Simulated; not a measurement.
# The series with 12 electrons, Ni¹⁶⁺ to Fm⁸⁸⁺

One table from this session's results is given with a row withheld; the runs are named, their logs left out.

Method: Dirac Kohn-Sham, BLYP, spin-unpolarised, spherical densities, point nucleus. Code: a radial shooting solver on a logarithmic mesh, Libxc functionals.

**The atom as given**

```
electrons     : 12
ions          : Ni¹⁶⁺, Kr²⁴⁺, Ru³²⁺, Te⁴⁰⁺, Nd⁴⁸⁺, Er⁵⁶⁺, Os⁶⁴⁺, Po⁷²⁺, U⁸⁰⁺, Fm⁸⁸⁺
configuration : [Ne] 3s2
```

The outer shells:

[Ne] 3s2
```
[Ne] core
3s [↑↓]
```

Set-up of the first run:

Input:

```text
Z 28
configuration [Ne] 3s2 3p0 4s0 3d0
relativity Dirac
functional b88,lyp
spin unpolarised
j_filling energy
nucleus point
c 137.035999084
```

Steps of the session up to this table: Ni¹⁶⁺; Kr²⁴⁺; Ru³²⁺; Te⁴⁰⁺; Nd⁴⁸⁺; Er⁵⁶⁺; Os⁶⁴⁺; Po⁷²⁺; U⁸⁰⁺; Fm⁸⁸⁺.

One table of the session follows, with a row left open; its other results are not shown here.

```
  ion  E (hartree)  ε(3p1/2, empty) (eV)  ε(3p3/2, empty) (eV)  ε(3d3/2, empty) (eV)  ε(3d5/2, empty) (eV)
Ni¹⁶⁺  -1393.88169               -516.45               -512.59               -457.38               -456.65
Kr²⁴⁺  -2413.86443               -1077.1               -1063.9               -984.39               -981.52
Ru³²⁺  -3728.91665               -1846.5               -1812.7               -1708.7               -1700.8
Te⁴⁰⁺  -5353.50946               -2834.4               -2761.1               -2632.5               -2614.7
Nd⁴⁸⁺            ?                     ?                     ?                     ?                     ?
Er⁵⁶⁺   -9615.1293               -5525.1               -5271.0               -5091.3               -5029.5
Os⁶⁴⁺  -12312.3715               -7270.3               -6841.1               -6634.8               -6532.5
Po⁷²⁺  -15445.7401               -9323.4               -8628.5               -8395.0               -8234.1
 U⁸⁰⁺  -19081.3144              -11730.6              -10639.6              -10378.1              -10136.0
Fm⁸⁸⁺  -23316.2734              -14558.8              -12881.6              -12591.5              -12239.8
```

**Question.** Estimate the row for Nd⁴⁸⁺.

**Answer.** E (hartree): -7306.9997; ε(3p1/2, empty) (eV): -4054.6; ε(3p3/2, empty) (eV): -3912.6; ε(3d3/2, empty) (eV): -3758.7; ε(3d5/2, empty) (eV): -3724.0. In the column «E (hartree)» it lies between Er⁵⁶⁺ (-9615.1293) and Te⁴⁰⁺ (-5353.50946).

The configuration is held, so it need not be the ground state of every ion.

Time and hardware: 10 timed runs behind this took 0.06 to 0.07 s of wall time each (median 0.06 s), on one thread (processor not recorded).
